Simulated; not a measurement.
# Rb4Sn2Pt7: a short molecular-dynamics run

Aim: set Rb4Sn2Pt7 (an amorphous cell, 13 atoms, not relaxed) in motion for 30 steps of 1.5 fs at constant energy, with velocities drawn for 2000 K, and see how temperature, energy and positions respond.

All numbers below are computed with an electronic-structure code (DFT PBE, plane waves, PAW, scalar-relativistic, no spin polarisation).

### 1 The starting structure

The cell holds 13 atoms (Pt7Rb4Sn2): a = 6.919 Å, b = 8.250 Å, c = 6.996 Å, α = 90.48°, β = 80.37°, γ = 95.14°.

Structure file:

```xyz
13
Lattice="6.8699 -0.2420 0.7856 -0.4611 8.2371 0.0601 0.3762 -0.0881 6.9856" Properties=species:S:1:pos:R:3 pbc="T T T"
Sn    2.9093    1.9379    5.9726
Sn    3.3107    0.0675    3.9989
Rb    1.1723    0.6949    1.6207
Rb    0.6824    6.4904    5.7231
Pt    6.4119    1.8423    5.1346
Pt    1.5016    3.8973    1.2335
Pt    6.4175    4.6822    3.8073
Pt    5.7263    3.7608    1.2918
Pt    2.5305    6.2014    2.2977
Pt    4.3844    2.6010    3.4093
Pt    5.3535    7.2016    4.1987
Rb    4.7456    0.2089    0.6158
Rb    4.0641    4.9528    6.0936
```

### 2 Molecular dynamics

Contents of input.yaml:

```yaml
crystal:
  lattice:
    - [6.869886, -0.242032, 0.785629]
    - [-0.461094, 8.237064, 0.060058]
    - [0.37624, -0.088062, 6.98563]
  atoms:
    - { symbol: Sn, position: [0.396373, 0.255555, 0.808208] }
    - { symbol: Sn, position: [0.455196, 0.027138, 0.521027] }
    - { symbol: Rb, position: [0.165137, 0.091486, 0.21265] }
    - { symbol: Rb, position: [0.109188, 0.799714, 0.800119] }
    - { symbol: Pt, position: [0.916108, 0.257316, 0.629778] }
    - { symbol: Pt, position: [0.242964, 0.481834, 0.145116] }
    - { symbol: Pt, position: [0.950771, 0.600991, 0.432928] }
    - { symbol: Pt, position: [0.861343, 0.482779, 0.083907] }
    - { symbol: Pt, position: [0.404708, 0.767721, 0.276802] }
    - { symbol: Pt, position: [0.638316, 0.338939, 0.413347] }
    - { symbol: Pt, position: [0.812425, 0.903529, 0.501915] }
    - { symbol: Rb, position: [0.693317, 0.045842, 0.009787] }
    - { symbol: Rb, position: [0.589833, 0.627168, 0.800573] }
kpoints:
  mp_grid: { grid: [2, 2, 2] }
magnetization:
  spin_polarized: false
scf:
  occupations: { method: fermi_dirac, width: 0.1 }
hamiltonian:
  pseudopotentials: { kind: paw }
  xc: pbe
basis:
  ecutwfc: 420
md:
  timestep: 1.5
  n_steps: 30
  ensemble: nve
  temperature: 2000.0
  initial_velocities: maxwell_boltzmann
  seed: 862417
```

Launch:

```bash
$ dft run input.yaml --threads 2 --pin off --max-ram 2560MiB --backend cpu --events-out ev --progress --plain --runs-dir out
```

The log of the run, cut to the lines that bear on the results:

```text
Warning: md: disabling space-group detection — thermal motion breaks the input geometry's symmetry, so no spatial operation reduces the k-mesh or symmetrises the density; time reversal is kept, so that k and −k are solved as one point where they differ and the mesh holds both, and exact [...]
Warning: RAYON_NUM_THREADS=2 ignored (pool sized by the plan → 2); use --threads N
[...]
Pseudopotentials: kind: paw
Pseudopotential: Sn, paw, valence charge 14, recommended cutoff 420 eV (normal), Sn.paw
Pseudopotential: Rb, paw, valence charge 9, recommended cutoff 420 eV (normal), Rb.paw
Pseudopotential: Pt, paw, valence charge 18, recommended cutoff 420 eV (normal), Pt.paw
Functional definition: PBE
[...]
Crystal: 13 atoms, lattice volume = 392.149 Å³
Basis set: ecut = 420 eV, 7659 PW (Γ), exchange–correlation on 96×120×96 points (8 copies of the dense FFT grid, shifted against one another)
Bands: 114, of which v1, the nominal top of the filled ones, is band 95 counted from 1 (94 counted from 0)
Symmetry: 1 space group operations
k-points: 8
[...]
SCF iter   1: F=—  HF=-112772.692183 eV  |F-HF|=—  |Δ(HF+E_count)|=         —  Δρ=5.78e-3  dr2=1.34e-1  ethr=1.77e-3  ⟨swp⟩=6.4  Hψ=3524  notcnv=0  defer=16
[...]
md step     0: t =     0.00 fs  T =  2000.0 K  F+E_penalty+E_count = -112772.67702811 eV  E_kin = 3.102240 eV  conserved = -112769.57478814 eV  (10 SCF iters)
[...]
md step     7: t =    10.50 fs  T =  2109.9 K  F+E_penalty+E_count = -112772.84753804 eV  E_kin = 3.272681 eV  conserved = -112769.57485661 eV  (3 SCF iters)
[...]
md step    14: t =    21.00 fs  T =  2210.2 K  F+E_penalty+E_count = -112773.00333740 eV  E_kin = 3.428361 eV  conserved = -112769.57497612 eV  (2 SCF iters)
[...]
md step    21: t =    31.50 fs  T =  2251.8 K  F+E_penalty+E_count = -112773.06789337 eV  E_kin = 3.492818 eV  conserved = -112769.57507496 eV  (3 SCF iters)
[...]
md step    28: t =    42.00 fs  T =  2203.1 K  F+E_penalty+E_count = -112772.99225934 eV  E_kin = 3.417248 eV  conserved = -112769.57501084 eV  (2 SCF iters)
md step    29: t =    43.50 fs  T =  2190.2 K  F+E_penalty+E_count = -112772.97220832 eV  E_kin = 3.397225 eV  conserved = -112769.57498369 eV  (3 SCF iters)
[...]
md step    30: t =    45.00 fs  T =  2176.5 K  F+E_penalty+E_count = -112772.95097754 eV  E_kin = 3.376024 eV  conserved = -112769.57495308 eV  (8 SCF iters)
SCF converged after 8 iterations
Free energy (F): -112772.950978 eV
[...]
E sigma→0 (E₀):  -112772.792928 eV
Entropy (-TS):   -0.316099 eV (-24.315 meV/atom)
Fermi energy:    8.761903 eV
[...]
--- Forces (eV/Å), atoms counted from 1 ---
  atom   1  Sn    -1.12982181     0.19988062    -0.72084075
  atom   2  Sn    -2.22726967     1.12489933    -1.23173235
  atom   3  Rb     0.07160001    -0.06600414    -0.14035913
  atom   4  Rb     0.56011853     0.03703627     0.10627231
  atom   5  Pt    -0.83828477     0.34984013    -0.04815063
  atom   6  Pt     0.75777894     0.40256286    -0.25416533
  atom   7  Pt     0.22838462     0.16885140    -0.60628535
  atom   8  Pt     0.01239645    -1.24374462     0.83966345
[...]
--- MD trajectory: 30 steps, t = 0.0 → 45.0 fs ---
  final state: T = 2176.5 K   F+E_penalty+E_count = -112772.95097754 eV   E_kin = 3.376024 eV
  conserved energy: peak-to-peak 2.910e-4 eV (2.239e-5 eV/atom) over 45.0 fs
```

It took 1.7 min on 2 threads of AMD EPYC 9R14 (Zen 4), shared host; peak memory 1.2 GiB.

### 3 What the atoms did

One step in 2; energies are changes from step 0; msd is the mean square displacement from the start, the centre of mass held:

| time (fs) | T (K) | potential energy change (meV/atom) | total energy change (meV/atom) | msd Rb (Å²) | msd Sn (Å²) | msd Pt (Å²) |
| --- | --- | --- | --- | --- | --- | --- |
| 0.0 | 2000 | 0.0 | 0.00 | 0.000 | 0.000 | 0.000 |
| 3.0 | 2030 | -3.6 | 0.00 | 0.001 | 0.000 | 0.000 |
| 6.0 | 2062 | -7.3 | 0.00 | 0.002 | 0.001 | 0.001 |
| 9.0 | 2094 | -11.2 | 0.00 | 0.005 | 0.003 | 0.002 |
| 12.0 | 2126 | -15.0 | -0.01 | 0.008 | 0.006 | 0.003 |
| 15.0 | 2157 | -18.7 | -0.01 | 0.013 | 0.010 | 0.005 |
| 18.0 | 2185 | -22.1 | -0.01 | 0.019 | 0.014 | 0.008 |
| 21.0 | 2210 | -25.1 | -0.01 | 0.025 | 0.020 | 0.010 |
| 24.0 | 2230 | -27.5 | -0.02 | 0.033 | 0.027 | 0.014 |
| 27.0 | 2244 | -29.2 | -0.02 | 0.041 | 0.035 | 0.017 |
| 30.0 | 2251 | -30.0 | -0.02 | 0.051 | 0.044 | 0.021 |
| 33.0 | 2250 | -29.9 | -0.02 | 0.061 | 0.055 | 0.026 |
| 36.0 | 2242 | -28.9 | -0.02 | 0.072 | 0.066 | 0.031 |
| 39.0 | 2225 | -26.9 | -0.02 | 0.084 | 0.078 | 0.036 |
| 42.0 | 2203 | -24.2 | -0.02 | 0.097 | 0.091 | 0.042 |
| 45.0 | 2177 | -21.1 | -0.01 | 0.110 | 0.104 | 0.049 |

time (fs), T (K) and a bar:
```
      0.0       2000 
      1.5       2015 ##
      4.5       2046 #####
      6.0       2062 #######
      7.5       2078 #########
     10.5       2110 #############
     12.0       2126 ###############
     13.5       2141 #################
     15.0       2157 ###################
     18.0       2185 ######################
     19.5       2198 ########################
     21.0       2210 #########################
     24.0       2230 ###########################
     25.5       2238 ############################
     27.0       2244 #############################
     30.0       2251 ##############################
     31.5       2252 ##############################
     33.0       2250 ##############################
     34.5       2247 #############################
     37.5       2234 ############################
     39.0       2225 ###########################
     40.5       2215 ##########################
     43.5       2190 #######################
     45.0       2177 #####################
```

Pair distribution over the second half of the run:

| r (Å) | g Pt–Pt | g Rb–Pt | g Rb–Rb |
| --- | --- | --- | --- |
| 0.68 | 0.00 | 0.00 | 0.00 |
| 0.84 | 0.00 | 0.00 | 0.00 |
| 1.00 | 0.00 | 0.00 | 0.00 |
| 1.16 | 0.00 | 0.00 | 0.00 |
| 1.32 | 0.00 | 0.00 | 0.00 |
| 1.48 | 0.00 | 0.00 | 0.00 |
| 1.64 | 0.00 | 0.00 | 0.00 |
| 1.80 | 0.00 | 0.00 | 0.00 |
| 1.96 | 0.00 | 0.00 | 0.00 |
| 2.12 | 0.00 | 0.00 | 0.00 |
| 2.28 | 0.00 | 0.00 | 0.00 |
| 2.44 | 0.00 | 0.00 | 0.00 |
| 2.60 | 1.90 | 0.00 | 0.00 |
| 2.76 | 5.51 | 0.00 | 0.00 |
| 2.92 | 3.20 | 0.22 | 0.00 |
| 3.08 | 0.39 | 2.76 | 0.00 |
| 3.24 | 0.67 | 3.52 | 0.00 |

First peaks of g(r), and the mean number of second-named atoms round a first-named one up to the next minimum:

| pair | peak (Å) | height | minimum (Å) | neighbours |
| --- | --- | --- | --- | --- |
| Pt–Pt | 2.84 | 5.7 | - | - |
| Rb–Pt | 3.16 | 3.9 | - | - |

### 4 Snapshots as a file

Extended XYZ, with forces in eV/Å:

```xyz
13
Lattice="6.870 -0.242 0.786 -0.461 8.237 0.060 0.376 -0.088 6.986" Properties=species:S:1:pos:R:3:forces:R:3 pbc="T T T" time_fs=6.0 T=2062 dE=-0.0955
Sn    2.909    1.956    5.975   -0.679    1.367   -0.706
Sn    3.353    0.067    4.026    1.667   -0.531   -1.210
Rb    1.166    0.725    1.650   -0.705    0.079    0.311
Rb    0.683    6.453    5.709   -0.034   -0.556    0.326
Pt    6.409    1.823    5.129   -0.757    0.050   -0.443
Pt    1.483    3.911    1.231   -0.426    0.569   -0.138
Pt    6.403    4.671    3.793    0.009   -0.252   -1.226
Pt    5.728    3.774    1.269    0.715   -0.820    1.128
Pt    2.542    6.197    2.338   -0.509   -0.476    0.906
Pt    4.375    2.604    3.384    0.323   -0.076    0.732
Pt    5.354    7.220    4.226   -0.054    0.298    0.013
Rb    4.717    0.189    0.590    0.555   -0.054    0.432
Rb    4.109    4.927    6.074   -0.106    0.402   -0.125
13
Lattice="6.870 -0.242 0.786 -0.461 8.237 0.060 0.376 -0.088 6.986" Properties=species:S:1:pos:R:3:forces:R:3 pbc="T T T" time_fs=12.0 T=2126 dE=-0.1953
Sn    2.906    1.978    5.975   -0.778    1.264   -0.702
Sn    3.400    0.065    4.049    1.375   -0.458   -1.236
Rb    1.156    0.756    1.680   -0.608    0.043    0.284
Rb    0.684    6.414    5.696    0.062   -0.471    0.306
Pt    6.405    1.803    5.122   -0.799    0.036   -0.432
Pt    1.465    3.925    1.227   -0.308    0.577   -0.155
Pt    6.388    4.659    3.776    0.054   -0.210   -1.194
Pt    5.732    3.787    1.248    0.666   -0.880    1.148
Pt    2.552    6.191    2.381   -0.504   -0.471    0.836
Pt    4.367    2.607    3.360    0.342   -0.041    0.756
Pt    5.355    7.239    4.253    0.133    0.237   -0.030
Rb    4.691    0.169    0.566    0.565   -0.076    0.487
Rb    4.154    4.903    6.053   -0.199    0.450   -0.069
13
Lattice="6.870 -0.242 0.786 -0.461 8.237 0.060 0.376 -0.088 6.986" Properties=species:S:1:pos:R:3:forces:R:3 pbc="T T T" time_fs=16.5 T=2171 dE=-0.2660
Sn    2.903    1.997    5.973   -0.846    1.158   -0.706
Sn    3.438    0.063    4.063    1.086   -0.357   -1.236
Rb    1.147    0.779    1.703   -0.529    0.019    0.255
Rb    0.685    6.383    5.688    0.137   -0.403    0.285
Pt    6.401    1.788    5.117   -0.825    0.034   -0.413
Pt    1.450    3.936    1.225   -0.208    0.574   -0.168
Pt    6.377    4.650    3.761    0.089   -0.176   -1.159
Pt    5.735    3.795    1.234    0.618   -0.926    1.151
Pt    2.560    6.186    2.414   -0.499   -0.468    0.780
Pt    4.361    2.609    3.344    0.350   -0.015    0.772
Pt    5.356    7.253    4.273    0.328    0.159   -0.058
Rb    4.673    0.154    0.549    0.563   -0.086    0.528
Rb    4.187    4.886    6.038   -0.264    0.486   -0.030
13
Lattice="6.870 -0.242 0.786 -0.461 8.237 0.060 0.376 -0.088 6.986" Properties=species:S:1:pos:R:3:forces:R:3 pbc="T T T" time_fs=22.5 T=2221 dE=-0.3430
Sn    2.897    2.025    5.969   -0.927    0.982   -0.718
Sn    3.492    0.058    4.080    0.590   -0.154   -1.221
Rb    1.134    0.810    1.735   -0.415   -0.007    0.203
Rb    0.687    6.340    5.677    0.236   -0.310    0.254
Pt    6.395    1.769    5.109   -0.850    0.047   -0.373
Pt    1.430    3.952    1.221   -0.055    0.558   -0.186
Pt    6.362    4.637    3.741    0.132   -0.126   -1.096
Pt    5.740    3.804    1.216    0.537   -0.987    1.136
Pt    2.569    6.179    2.458   -0.488   -0.462    0.701
Pt    4.354    2.612    3.322    0.354    0.017    0.789
Pt    5.357    7.272    4.300    0.681    0.001   -0.087
Rb    4.650    0.133    0.529    0.547   -0.091    0.581
Rb    4.230    4.866    6.017   -0.342    0.533    0.017
13
Lattice="6.870 -0.242 0.786 -0.461 8.237 0.060 0.376 -0.088 6.986" Properties=species:S:1:pos:R:3:forces:R:3 pbc="T T T" time_fs=28.5 T=2249 dE=-0.3861
Sn    2.887    2.056    5.964   -0.996    0.780   -0.731
Sn    3.547    0.054    4.093   -0.043    0.128   -1.202
Rb    1.118    0.841    1.768   -0.293   -0.029    0.135
Rb    0.689    6.296    5.668    0.332   -0.216    0.218
Pt    6.387    1.749    5.100   -0.864    0.082   -0.315
Pt    1.411    3.970    1.217    0.123    0.530   -0.204
Pt    6.348    4.625    3.718    0.171   -0.066   -1.008
Pt    5.746    3.812    1.201    0.432   -1.051    1.097
Pt    2.577    6.171    2.505   -0.475   -0.458    0.617
Pt    4.347    2.615    3.302    0.349    0.044    0.804
Pt    5.360    7.292    4.327    1.153   -0.233   -0.104
Rb    4.630    0.112    0.511    0.519   -0.086    0.633
Rb    4.272    4.847    5.996   -0.409    0.575    0.059
13
Lattice="6.870 -0.242 0.786 -0.461 8.237 0.060 0.376 -0.088 6.986" Properties=species:S:1:pos:R:3:forces:R:3 pbc="T T T" time_fs=33.0 T=2250 dE=-0.3887
Sn    2.878    2.081    5.958   -1.040    0.618   -0.737
Sn    3.588    0.051    4.101   -0.603    0.384   -1.195
Rb    1.106    0.864    1.793   -0.197   -0.042    0.073
Rb    0.692    6.263    5.661    0.401   -0.145    0.188
Pt    6.380    1.735    5.093   -0.866    0.128   -0.258
Pt    1.396    3.983    1.214    0.274    0.502   -0.218
Pt    6.337    4.615    3.700    0.195   -0.014   -0.924
Pt    5.751    3.816    1.191    0.337   -1.101    1.050
Pt    2.582    6.164    2.540   -0.463   -0.455    0.552
Pt    4.342    2.617    3.288    0.340    0.060    0.813
Pt    5.363    7.306    4.347    1.583   -0.461   -0.105
Rb    4.617    0.096    0.499    0.491   -0.076    0.673
Rb    4.302    4.835    5.980   -0.452    0.603    0.088
13
Lattice="6.870 -0.242 0.786 -0.461 8.237 0.060 0.376 -0.088 6.986" Properties=species:S:1:pos:R:3:forces:R:3 pbc="T T T" time_fs=39.0 T=2225 dE=-0.3500
Sn    2.864    2.115    5.948   -1.089    0.403   -0.736
Sn    3.642    0.047    4.108   -1.422    0.760   -1.203
Rb    1.089    0.895    1.827   -0.064   -0.056   -0.025
Rb    0.697    6.218    5.653    0.485   -0.052    0.148
Pt    6.369    1.716    5.084   -0.858    0.219   -0.164
Pt    1.377    4.002    1.209    0.502    0.457   -0.236
Pt    6.324    4.603    3.674    0.217    0.069   -0.783
Pt    5.759    3.820    1.178    0.187   -1.170    0.961
Pt    2.589    6.155    2.588   -0.446   -0.452    0.461
Pt    4.337    2.620    3.271    0.323    0.073    0.823
Pt    5.370    7.324    4.373    2.220   -0.826   -0.092
Rb    4.600    0.075    0.485    0.447   -0.056    0.723
Rb    4.341    4.821    5.960   -0.501    0.632    0.124
13
Lattice="6.870 -0.242 0.786 -0.461 8.237 0.060 0.376 -0.088 6.986" Properties=species:S:1:pos:R:3:forces:R:3 pbc="T T T" time_fs=45.0 T=2177 dE=-0.2739
Sn    2.846    2.151    5.937   -1.130    0.200   -0.721
Sn    3.691    0.047    4.111   -2.227    1.125   -1.232
Rb    1.072    0.925    1.861    0.072   -0.066   -0.140
Rb    0.705    6.172    5.645    0.560    0.037    0.106
Pt    6.357    1.697    5.074   -0.838    0.350   -0.048
Pt    1.358    4.021    1.204    0.758    0.403   -0.254
Pt    6.310    4.590    3.648    0.228    0.169   -0.606
Pt    5.766    3.822    1.168    0.012   -1.244    0.840
Pt    2.595    6.144    2.637   -0.426   -0.447    0.367
Pt    4.332    2.623    3.255    0.297    0.079    0.828
Pt    5.381    7.341    4.399    2.840   -1.223   -0.065
Rb    4.586    0.053    0.475    0.396   -0.031    0.767
Rb    4.377    4.809    5.940   -0.542    0.649    0.157
```

### 5 What came out

| quantity | value |
| --- | --- |
| length | 30 steps of 1.5 fs |
| temperature, first and last step | 2000 and 2177 K |
| temperature, second half | mean 2229 K, from 2177 to 2252 K |
| potential energy, second half | -27 meV/atom from the start |
| largest change of the total energy | 0.02 meV/atom |
| mean square displacement, second half | Rb 0.066, Sn 0.060, Pt 0.028 Å² |
| bonds among non-metal atoms formed or broken | 0 |

What this shows: The temperature starts at 2000 K and averages 2229 K in the second half, where it ranges from 2177 to 2252 K; the start was no minimum (force components up to 1.9 eV/Å), and the potential energy that it sheds (27 meV/atom) turns into motion. The total energy strays from its start by at most 0.02 meV/atom, under 0.1 % of the mean kinetic energy, so a step of 1.5 fs is short enough over this time. Over the second half Rb atoms stand 0.3 Å (root mean square) from where they began, and the farthest move is 0.4 Å. 45 fs on 13 atoms is far too short and small for converged averages. The k-mesh is coarse.
